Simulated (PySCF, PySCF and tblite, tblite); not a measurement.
**C4H2BrN3: a path driven as a shift of bonds, and NMR exchange**

How fast is a shift of bonds in C4H2BrN3 (`N#Cc1[nH]ncc1Br`), and when do the exchanging lines merge?

Programs: PySCF 2.14.0 with density-fitted response routines of our own, and tblite 0.8.0. All values are computed, except where a source is named. Atoms count from 0 throughout.

## (1) The starting structure

10 atoms, charge 0, multiplicity 1; geometry from: force field or distance geometry start.

Bonds of the start (Å): C1–C2 1.40, C2–C6 1.37, C2–N3 1.38, C5–C6 1.40, C5–H9 1.08, C6–Br7 1.88, N0–C1 1.17, N3–H8 1.02, N3–N4 1.34, N4–C5 1.33.

## (2) GFN2-xTB relaxation, start minimum

What the job is given:

```
{"job": {"xc": "GFN2-xTB", "basis": "xTB", "kind": "relax"}, "charge": 0, "multiplicity": 1}
N     -0.671900    -1.820700     0.457700
C     -0.877100    -0.745800     0.039500
C     -1.100300     0.529300    -0.490600
N     -1.315400     0.781000    -1.830800
N     -1.521700     2.073000    -2.101600
C     -1.447100     2.674900    -0.918700
C     -1.187700     1.761200     0.110100
Br    -1.002700     2.203800     1.924200
H     -1.323100     0.101000    -2.585100
H     -1.577600     3.747900    -0.853500
```

Command:

```sh
> OMP_NUM_THREADS=1 python ens_run.py task.json out
```

The driver reads the study from task.json and runs its stages one after another.

Standard output:

```text
step      E/eV     max force
  0    -608.68417    2.944
  1    -608.51115    9.703
  2    -608.76020    0.886
  3    -608.76779    0.355
  4    -608.77044    0.203
  5    -608.77218    0.180
  6    -608.77285    0.080
  7    -608.77330    0.071
  8    -608.77371    0.095
  9    -608.77414    0.093
 10    -608.77447    0.053
 11    -608.77471    0.051
 12    -608.77488    0.041
 13    -608.77499    0.034
 14    -608.77505    0.022
 15    -608.77507    0.017
 16    -608.77510    0.016
 17    -608.77512    0.018
 18    -608.77514    0.014
 19    -608.77515    0.010
 20    -608.77517    0.013
 21    -608.77519    0.015
 22    -608.77520    0.013
 23    -608.77522    0.013
 24    -608.77523    0.012
 25    -608.77525    0.013
 26    -608.77526    0.009
 27    -608.77527    0.007
 28    -608.77528    0.006
 29    -608.77528    0.005
 30    -608.77528    0.003
 31    -608.77528    0.002
```

The energy fell by 0.091 eV, and the atoms moved 0.03 Å (root mean square).

## (3) Relaxed scan, to the middle

What the job is given:

```
{"job": {"xc": "GFN2-xTB", "basis": "xTB", "coordinate": [["d", [8, 3], 1], ["d", [8, 4], -1]], "kind": "drive"}, "charge": 0, "multiplicity": 1}
N     -0.676815    -1.777949     0.469569
C     -0.871269    -0.738363     0.027385
C     -1.108459     0.532904    -0.508172
N     -1.314917     0.773874    -1.830655
N     -1.516048     2.053450    -2.081994
C     -1.446688     2.686000    -0.929503
C     -1.190191     1.779619     0.110793
Br    -0.997716     2.153064     1.937787
H     -1.325122     0.096664    -2.578508
H     -1.577385     3.746457    -0.865455
```

Standard output:

```text
point  coordinate     E/eV
  0     -0.908     -608.70776
  1     -0.791     -608.50444
  2     -0.662     -608.16123
  3     -0.511     -607.66533
  4     -0.276     -607.01717
  5     -0.004     -606.71957
```

The highest point is number 5, 45.8 kcal/mol above the first.

## (4) Relaxed scan, from the middle, back

What the job is given:

```
{"job": {"xc": "GFN2-xTB", "basis": "xTB", "coordinate": [["d", [8, 3], 1], ["d", [8, 4], -1]], "kind": "drive"}, "charge": 0, "multiplicity": 1}
N     -0.607557    -1.773582     0.701840
C     -0.874298    -0.798837     0.163264
C     -1.171614     0.412975    -0.485151
N     -1.526355     0.486344    -1.776656
N     -1.711410     1.838232    -2.092196
C     -1.471663     2.558192    -1.001050
C     -1.163927     1.709569     0.058572
Br    -0.882757     2.194983     1.848661
H     -1.044370     1.057007    -2.706535
H     -1.545372     3.627266    -0.999171
```

Standard output:

```text
point  coordinate     E/eV
  0     -0.213     -606.89744
  1     -0.401     -607.33178
  2     -0.551     -607.80414
  3     -0.664     -608.16815
  4     -0.760     -608.43241
  5     -0.851     -608.62389
  6     -0.936     -608.73653
  7     -1.019     -608.77509
```

## (5) Relaxed scan, from the middle, on

job is that of step 4.

Standard output:

```text
point  coordinate     E/eV
  0      0.200     -606.86245
  1      0.400     -607.32125
  2      0.547     -607.80199
  3      0.656     -608.14931
  4      0.754     -608.41558
  5      0.845     -608.60001
  6      0.932     -608.70833
  7      1.015     -608.73918
```

## (6) Nudged elastic band, leg 1

What the job is given:

```
{"job": {"xc": "GFN2-xTB", "basis": "xTB", "kind": "neb"}, "charge": 0, "multiplicity": 1}
N     -0.599132    -1.764634     0.464358
C     -0.818612    -0.730428     0.021291
C     -1.086654     0.534386    -0.514803
N     -1.301932     0.769403    -1.836952
N     -1.533906     2.043697    -2.088604
C     -1.476738     2.678477    -0.936674
C     -1.196546     1.779191     0.103538
Br    -1.008913     2.158537     1.929598
H     -1.297713     0.091595    -2.584351
H     -1.632573     3.735462    -0.872267
```

Standard output:

```text
image   E - E0 / eV
  0       0.0000
  1       0.1407
  2       0.9873
  3       2.0559
  4       0.9838
  5       0.1336
  6       0.0352
```

The highest point is number 3, 47.4 kcal/mol above the first.

## (7) Saddle search, leg 1

What the job is given:

```
{"job": {"xc": "GFN2-xTB", "basis": "xTB", "kind": "saddle"}, "charge": 0, "multiplicity": 1}
N      0.576354    -2.910311     1.326647
C      0.313510    -1.934796     0.787697
C      0.021914    -0.719012     0.144183
N     -0.322885    -0.642023    -1.148666
N     -0.502615     0.710173    -1.462763
C     -0.263356     1.428187    -0.369230
C      0.031782     0.576900     0.690991
Br     0.318414     1.055842     2.480902
H      0.163152    -0.061897    -2.078755
H     -0.336270     2.496937    -0.371006
```

Standard output:

```text
step      E/eV     max force
  0    -606.71934   0.0148
  1    -606.71964   0.0201
  2    -606.71965   0.0000
lowest wavenumbers (cm-1): -1637.7 92.7 142.5 219.0 248.3 333.6
```

Point group C1; 1 imaginary mode, 1638i cm⁻¹, carried by H8. Steps downhill from it reached both ends.

## (8) DFT refinement, start: PBE0-D3(BJ)/def2-SVP

What the job is given:

```
{"job": {"xc": "PBE0", "basis": "def2-SVP", "kind": "refine"}, "charge": 0, "multiplicity": 1}
N     -0.676815    -1.777949     0.469569
C     -0.871269    -0.738363     0.027385
C     -1.108459     0.532904    -0.508172
N     -1.314917     0.773874    -1.830655
N     -1.516048     2.053450    -2.081994
C     -1.446688     2.686000    -0.929503
C     -1.190191     1.779619     0.110793
Br    -0.997716     2.153064     1.937787
H     -1.325122     0.096664    -2.578508
H     -1.577385     3.746457    -0.865455
```

Standard output:

```text
step      E/eV     max force
  0    -78662.63339   1.7683
  1    -78662.67025   0.1411
  2    -78662.67090   0.0193
  3    -78662.67092   0.0051
```

Run time: 37 s. Hardware: 1 thread of Intel Xeon 6975P-C, shared host; peak memory 0.67 GiB.

Relaxing gained 0.038 eV and moved the atoms by 0.02 Å on average (rms).

**DFT refinement, saddle of leg 1: PBE0-D3(BJ)/def2-SVP**

What the job is given:

```
{"job": {"xc": "PBE0", "basis": "def2-SVP", "kind": "refine"}, "charge": 0, "multiplicity": 1}
N      0.562802    -2.907057     1.338703
C      0.314761    -1.933960     0.788451
C      0.031700    -0.719179     0.139318
N     -0.315960    -0.641017    -1.152864
N     -0.503356     0.710856    -1.463141
C     -0.266744     1.427665    -0.368410
C      0.036478     0.575543     0.688895
Br     0.325863     1.049633     2.479980
H      0.162812    -0.058216    -2.084228
H     -0.348357     2.495731    -0.366704
```

Standard output:

```text
step      E/eV     max force
  0    -78660.25193   1.7616
  1    -78660.34902   0.6193
  2    -78660.33851   0.3849
  3    -78660.35381   0.0525
  4    -78660.35398   0.0247
  5    -78660.35405   0.0051
```

Run time: 56 s. Hardware: 1 thread of Intel Xeon 6975P-C, shared host; peak memory 0.68 GiB.

Relaxing gained 0.102 eV and moved the atoms by 0.04 Å on average (rms).

DFT refinement, end: PBE0-D3(BJ)/def2-SVP:

What the job is given:

```
{"job": {"xc": "PBE0", "basis": "def2-SVP", "kind": "refine"}, "charge": 0, "multiplicity": 1}
N     -0.653008    -1.782622     0.931377
C     -0.844041    -0.848853     0.296982
C     -1.076678     0.328058    -0.438318
N     -1.250823     0.345130    -1.753336
N     -1.441278     1.607208    -2.087418
C     -1.399507     2.442231    -1.029104
C     -1.163050     1.649054     0.072358
Br    -0.995571     2.209005     1.855896
H     -1.596201     1.845417    -3.055647
H     -1.532561     3.501059    -1.107655
```

Standard output:

```text
step      E/eV     max force
  0    -78662.63654   1.7643
  1    -78662.67950   0.2134
  2    -78662.68060   0.0220
  3    -78662.68064   0.0073
```

Run time: 36 s. Hardware: 1 thread of Intel Xeon 6975P-C, shared host; peak memory 0.67 GiB.

The energy fell by 0.044 eV, and the atoms moved 0.02 Å (root mean square).

## (9) Shieldings, start: PBE0/pcSseg-1

What the job is given:

```
{"job": {"kind": "nmr", "xc": "PBE0", "basis": "pcSseg-1", "pop": false}, "charge": 0, "multiplicity": 1}
N     -0.675020    -1.813419     0.453496
C     -0.868870    -0.749708     0.034133
C     -1.107429     0.540865    -0.495429
N     -1.314325     0.780672    -1.820771
N     -1.517828     2.053276    -2.093865
C     -1.447791     2.690088    -0.932351
C     -1.190056     1.787904     0.119045
Br    -0.999338     2.155712     1.924408
H     -1.322082     0.091898    -2.563797
H     -1.581869     3.768433    -0.873622
```

Standard output:

```text
coarse grid: 48360 points
cycle   1  E = -2890.9491423545  dE =  4.574e-01  |g| = 8.414e-01  |ddm| = 3.671e+00
cycle   2  E = -2890.7260689276  dE =  2.231e-01  |g| = 1.174e+00  |ddm| = 1.665e+00
cycle   3  E = -2890.9733461472  dE = -2.473e-01  |g| = 4.784e-01  |ddm| = 1.407e+00
cycle   4  E = -2891.0195190751  dE = -4.617e-02  |g| = 8.753e-02  |ddm| = 3.536e-01
cycle   5  E = -2891.0203988587  dE = -8.798e-04  |g| = 4.368e-02  |ddm| = 8.717e-02
cycle   6  E = -2891.0207913307  dE = -3.925e-04  |g| = 8.232e-03  |ddm| = 3.497e-02
cycle   7  E = -2891.0208023929  dE = -1.106e-05  |g| = 3.898e-03  |ddm| = 1.057e-02
cycle   8  E = -2891.0208058620  dE = -3.469e-06  |g| = 8.352e-04  |ddm| = 3.733e-03
final grid: 101632 points
cycle   9  E = -2891.0208265457  dE =  3.877e-07  |g| = 1.587e-03  |ddm| = 2.604e-03
cycle  10  E = -2891.0208245455  dE =  2.000e-06  |g| = 3.398e-03  |ddm| = 4.461e-03
cycle  11  E = -2891.0208270681  dE = -2.523e-06  |g| = 3.940e-04  |ddm| = 3.043e-03
cycle  12  E = -2891.0208270982  dE = -3.000e-08  |g| = 6.131e-05  |ddm| = 3.259e-04
cycle  13  E = -2891.0208270989  dE = -7.585e-10  |g| = 9.791e-06  |ddm| = 6.313e-05
converged SCF energy = -2891.0208270989

GIAO shielding tensors (ppm)
atom      isotropic    diamagn.    paramagn.     s11        s22        s33       span
  0 N      -78.629     340.411    -419.041   -262.937   -181.930    208.980    471.917
  1 C       70.086     258.665    -188.579    -44.170    -38.226    292.654    336.824
  2 C       65.209     249.622    -184.413     -9.604     73.018    132.213    141.817
  3 N       38.692     325.453    -286.761    -70.099     61.044    125.131    195.230
  4 N      -90.333     318.560    -408.893   -373.633    -85.789    188.423    562.056
  5 C       38.520     245.203    -206.683    -41.695     38.619    118.636    160.331
  6 C       58.642     252.515    -193.874    -10.377     59.866    126.436    136.813
  7 Br    2243.014    3120.211    -877.197   1699.428   2173.763   2855.852   1156.424
  8 H       21.830      32.453     -10.623     16.449     22.436     26.606     10.157
  9 H       23.676      26.857      -3.181     20.262     22.698     28.068      7.806
```

It took 14 s on 1 thread of Intel Xeon 6975P-C, shared host; peak memory 0.98 GiB.

Key values: HOMO -7.71 eV, LUMO -1.69 eV; dipole 2.39 D.

[end of part 1 of 2]
